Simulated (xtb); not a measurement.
# C2H4OSi (SMILES [SiH3]C1=CO1): GFN1-xTB, part 2 of 3

xtb 6.7.1.

### 3 SiH3: a geometry optimisation at GFN1-xTB

mol.xyz reads:

```xyz
4

Si    -0.248270     1.212670    -0.462670
H     -0.931660     1.043870    -1.744620
H     -1.117860     1.871110     0.511610
H      1.036050     1.899120    -0.608710
```

Launch:

```
$ xtb mol.xyz -o -c 0 --uhf 1 --gfn 1 > out.txt
```

Log:

```text
* xtb version 6.7.1
   ID    Z sym.   atoms
    1   14 Si     1
    2    1 H      2-4

           -------------------------------------------------
          |                Calculation Setup                |
           -------------------------------------------------

          program call               : xtb mol.xyz -o -c 0 --uhf 1 --gfn 1
          coordinate file            : mol.xyz
          omp threads                :                     1

           -------------------------------------------------
          |                 G F N 1 - x T B                 |
           -------------------------------------------------

      * Hamiltonian:
        H0-scaling (s, p, d)           1.850000    2.250000    2.000000
        zeta-weighting                 0.000000
      * Dispersion:
        s8                             2.400000
        a1                             0.630000
        a2                             5.000000
        s9                             0.000000
      * Repulsion:
        kExp                           1.500000
        rExp                           1.000000
      * Coulomb:
        alpha                          2.000000
        third order                    atomic
        anisotropic                    false
      * Halogen bond correction:
        rad-scale                      1.300000
        damping                        0.440000

          ...................................................
          :                      SETUP                      :
          :.................................................:
          :  # basis functions                  16          :
          :  # atomic orbitals                  15          :
          :  # shells                            9          :
          :  # electrons                         7          :
          :  # halogen bonds                     0          :
          :  max. iterations                   250          :
          :  Hamiltonian                  GFN1-xTB          :
          :  restarted?                      false          :
          :  GBSA solvation                  false          :
          :  PC potential                    false          :
          :  electronic temp.          300.0000000     K    :
          :  accuracy                    1.0000000          :
          :  -> integral cutoff          0.2500000E+02      :
          :  -> integral neglect         0.1000000E-07      :
          :  -> SCF convergence          0.1000000E-05 Eh   :
          :  -> wf. convergence          0.2000000E-04 e    :
          :  Broyden damping             0.4000000          :
          :  net charge                          0          :
          :  unpaired electrons                  1          :
          ...................................................

 iter      E             dE          RMSdq      gap      omega  full diag
   1     -3.3911107 -0.339111E+01  0.382E+00    3.81       0.0  T
   2     -3.3974548 -0.634411E-02  0.199E+00    3.52       1.0  T
   3     -3.3982327 -0.777924E-03  0.418E-01    3.31       1.0  T
[... 4 lines of this table left out ...]
   8     -3.3983956 -0.417000E-12  0.939E-06    3.36    5326.0  T

   *** convergence criteria satisfied after 8 iterations ***

         #    Occupation            Energy/Eh            Energy/eV
      -------------------------------------------------------------
         1        2.0000           -0.6400668             -17.4171
         2        2.0000           -0.4850293             -13.1983
         3        2.0000           -0.4842414             -13.1769
[... 5 lines of this table left out ...]
         9                         -0.1391970              -3.7877
       ...                                ...                  ...
        15                          1.2977604              35.3139
      -------------------------------------------------------------
                  HL-Gap            0.1234745 Eh            3.3599 eV
             Fermi-level           -0.3366499 Eh           -9.1607 eV

 SCC (total)                   0 d,  0 h,  0 min,  0.001 sec
 SCC setup                      ...        0 min,  0.000 sec (  3.070%)
 Dispersion                     ...        0 min,  0.000 sec (  1.506%)
 classical contributions        ...        0 min,  0.000 sec (  0.806%)
 integral evaluation            ...        0 min,  0.000 sec ( 25.446%)
 iterations                     ...        0 min,  0.000 sec ( 35.997%)
 molecular gradient             ...        0 min,  0.000 sec ( 28.372%)
 printout                       ...        0 min,  0.000 sec (  4.464%)

         :::::::::::::::::::::::::::::::::::::::::::::::::::::
         ::                     SUMMARY                     ::
         :::::::::::::::::::::::::::::::::::::::::::::::::::::
         :: total energy              -3.372507733106 Eh    ::
         :: gradient norm              0.022933922469 Eh/a0 ::
         :: HOMO-LUMO gap              3.359911697039 eV    ::
         ::.................................................::
         :: SCC energy                -3.398395552255 Eh    ::
         :: -> electrostatic           0.004828217324 Eh    ::
         :: repulsion energy           0.026412342096 Eh    ::
         :: dispersion energy         -0.000524522947 Eh    ::
         :: halogen bond corr.         0.000000000000 Eh    ::
         :: add. restraining           0.000000000000 Eh    ::
         :: total charge               0.000000000000 e     ::
         :::::::::::::::::::::::::::::::::::::::::::::::::::::

[... 26 lines left out ...]
          :   energy convergence         0.5000000E-05 Eh   :
          :   grad. convergence          0.1000000E-02 Eh/α :
[... 25 lines left out ...]
 * total energy  :    -3.3725077 Eh     change       -0.6972201E-13 Eh
[... 18 lines left out ...]
 * total energy  :    -3.3711959 Eh     change        0.1311864E-02 Eh
[... 18 lines left out ...]
 * total energy  :    -3.3763744 Eh     change       -0.5178559E-02 Eh
[... 17 lines left out ...]
 * total energy  :    -3.3763798 Eh     change       -0.5348119E-05 Eh
[... 15 lines left out ...]
 * total energy  :    -3.3763801 Eh     change       -0.3685892E-06 Eh
[... 4 lines left out ...]
   *** GEOMETRY OPTIMIZATION CONVERGED AFTER 5 ITERATIONS ***
[... 2 lines left out ...]
 total energy gain   :        -0.0038724 Eh       -2.4300 kcal/mol
[... 15 lines left out ...]
 final structure:
[... 21 lines left out ...]
          |                Final Singlepoint                |
[... 19 lines left out ...]
          :  -> SCF convergence          0.1000000E-05 Eh   :
          :  -> wf. convergence          0.2000000E-04 e    :
[... 5 lines left out ...]
 iter      E             dE          RMSdq      gap      omega  full diag
   1     -3.4012033 -0.340120E+01  0.230E-06    3.74       0.0  T
   2     -3.4012033 -0.888178E-14  0.950E-07    3.74   52649.6  T
   3     -3.4012033 -0.222045E-14  0.263E-07    3.74  100000.0  T

   *** convergence criteria satisfied after 3 iterations ***

         #    Occupation            Energy/Eh            Energy/eV
      -------------------------------------------------------------
         1        2.0000           -0.6350597             -17.2809
         2        2.0000           -0.4767520             -12.9731
         3        2.0000           -0.4767288             -12.9725
[... 5 lines of this table left out ...]
         9                         -0.1341732              -3.6510
       ...                                ...                  ...
        15                          1.2946193              35.2284
      -------------------------------------------------------------
                  HL-Gap            0.1375182 Eh            3.7421 eV
             Fermi-level           -0.3437030 Eh           -9.3526 eV

 SCC (total)                   0 d,  0 h,  0 min,  0.001 sec
 SCC setup                      ...        0 min,  0.000 sec (  7.169%)
 Dispersion                     ...        0 min,  0.000 sec (  0.678%)
 classical contributions        ...        0 min,  0.000 sec (  0.241%)
 integral evaluation            ...        0 min,  0.000 sec ( 34.206%)
 iterations                     ...        0 min,  0.000 sec ( 11.704%)
 molecular gradient             ...        0 min,  0.000 sec ( 42.207%)
 printout                       ...        0 min,  0.000 sec (  3.277%)

         :::::::::::::::::::::::::::::::::::::::::::::::::::::
         ::                     SUMMARY                     ::
         :::::::::::::::::::::::::::::::::::::::::::::::::::::
         :: total energy              -3.376380144669 Eh    ::
         :: gradient norm              0.000020766156 Eh/a0 ::
         :: HOMO-LUMO gap              3.742060365610 eV    ::
         ::.................................................::
         :: SCC energy                -3.401203251051 Eh    ::
         :: -> electrostatic           0.004355454632 Eh    ::
         :: repulsion energy           0.025349016389 Eh    ::
         :: dispersion energy         -0.000525910006 Eh    ::
         :: halogen bond corr.         0.000000000000 Eh    ::
         :: add. restraining           0.000000000000 Eh    ::
         :: total charge              -0.000000000000 e     ::
         :::::::::::::::::::::::::::::::::::::::::::::::::::::

           -------------------------------------------------
          |                Property Printout                |
           -------------------------------------------------

    * Orbital Energies and Occupations

         #    Occupation            Energy/Eh            Energy/eV
      -------------------------------------------------------------
         1        2.0000           -0.6350597             -17.2809
         2        2.0000           -0.4767520             -12.9731
         3        2.0000           -0.4767288             -12.9725
[... 11 lines of this table left out ...]
        15                          1.2946193              35.2284
      -------------------------------------------------------------
                  HL-Gap            0.1375182 Eh            3.7421 eV
             Fermi-level           -0.3437030 Eh           -9.3526 eV

  Mulliken/CM5 charges         n(s)   n(p)   n(d)
     1Si    0.18304 -0.06558   1.452  2.053  0.312
     2H    -0.06102  0.02185   1.061  0.000  0.000
     3H    -0.06102  0.02185   1.061  0.000  0.000
     4H    -0.06100  0.02187   1.061  0.000  0.000

Wiberg/Mayer (AO) data.
largest (>0.10) Wiberg bond orders for each atom

 ---------------------------------------------------------------------------
     #   Z sym  total        # sym  WBO       # sym  WBO       # sym  WBO
 ---------------------------------------------------------------------------
     1  14 Si   2.875 --     2 H    0.958     3 H    0.958     4 H    0.958
     2   1 H    1.002 --     1 Si   0.958
     3   1 H    1.002 --     1 Si   0.958
     4   1 H    1.002 --     1 Si   0.958
 ---------------------------------------------------------------------------

Topologies differ in total number of bonds
Writing topology from bond orders to xtbtopo.mol

 dipole moment from electron density (au)
     X       Y       Z
   0.0773  -0.3601   0.1384  total (Debye):    1.000

           -------------------------------------------------
          |                Geometry Summary                 |
           -------------------------------------------------

      molecular mass/u    :       31.1093210
   center of mass at/Å    :       -0.2379794       1.1449289      -0.4370568
  moments of inertia/u·Å² :        0.3705462E+01   0.3706798E+01   0.5410964E+01
rotational constants/cm⁻¹ :        0.4549401E+01   0.4547761E+01   0.3115458E+01

 * 3 selected distances

     #   Z          #   Z                                           value/Å
     1  14 Si       2   1 H                                       1.4683256 (min)
     1  14 Si       3   1 H                                       1.4683257
     1  14 Si       4   1 H                                       1.4683410 (max)

 * 1 distinct bonds (by element types)

   Z      Z             #   av. dist./Å        max./Å        min./Å
   1 H   14 Si          3     1.4683308     1.4683410     1.4683256

optimized geometry written to: xtbopt.xyz

           -------------------------------------------------
          | TOTAL ENERGY               -3.376380144669 Eh   |
          | GRADIENT NORM               0.000020766156 Eh/α |
          | HOMO-LUMO GAP               3.742060365610 eV   |
           -------------------------------------------------

------------------------------------------------------------------------
------------------------------------------------------------------------
 total:
 * wall-time:     0 d,  0 h,  0 min,  0.010 sec
 *  cpu-time:     0 d,  0 h,  0 min,  0.010 sec
 * ratio c/w:     1.000 speedup
 SCF:
 * wall-time:     0 d,  0 h,  0 min,  0.001 sec
 *  cpu-time:     0 d,  0 h,  0 min,  0.001 sec
 * ratio c/w:     1.000 speedup
 ANC optimizer:
 * wall-time:     0 d,  0 h,  0 min,  0.006 sec
 *  cpu-time:     0 d,  0 h,  0 min,  0.006 sec
 * ratio c/w:     1.000 speedup
```

Standard error:

```text
normal termination of xtb
```

It also wrote xtbopt.xyz:

```text
4
 energy: -3.376380144669 gnorm: 0.000020766156 xtb: 6.7.1
Si          -0.22644649079871        1.09106332419536       -0.41635406795037
H           -0.90965750917972        1.10692664026458       -1.71595044380960
H           -1.08845856813412        1.90210294352636        0.45262806407650
H            0.96282256811255        1.92667709201369       -0.62471355231653
```

It took 0.029 s on 1 thread of Intel Xeon 6975P-C (Granite Rapids), shared host.

Steps, from the record of the run:

| step | energy from the first frame kept (eV) |
| --- | --- |
| 0 | 0.0000 |
| 1 | 0.0357 |
| 2 | -0.1052 |
| 3 | -0.1054 |
| 4 | -0.1054 |

After the run. Bond lengths: Si1–H2 1.468 Å, Si1–H3 1.468 Å, Si1–H4 1.468 Å. Angles: H2–Si1–H3 104.2°, H2–Si1–H4 104.2°, H3–Si1–H4 104.2°.

(Continued in part 3 of 3.)
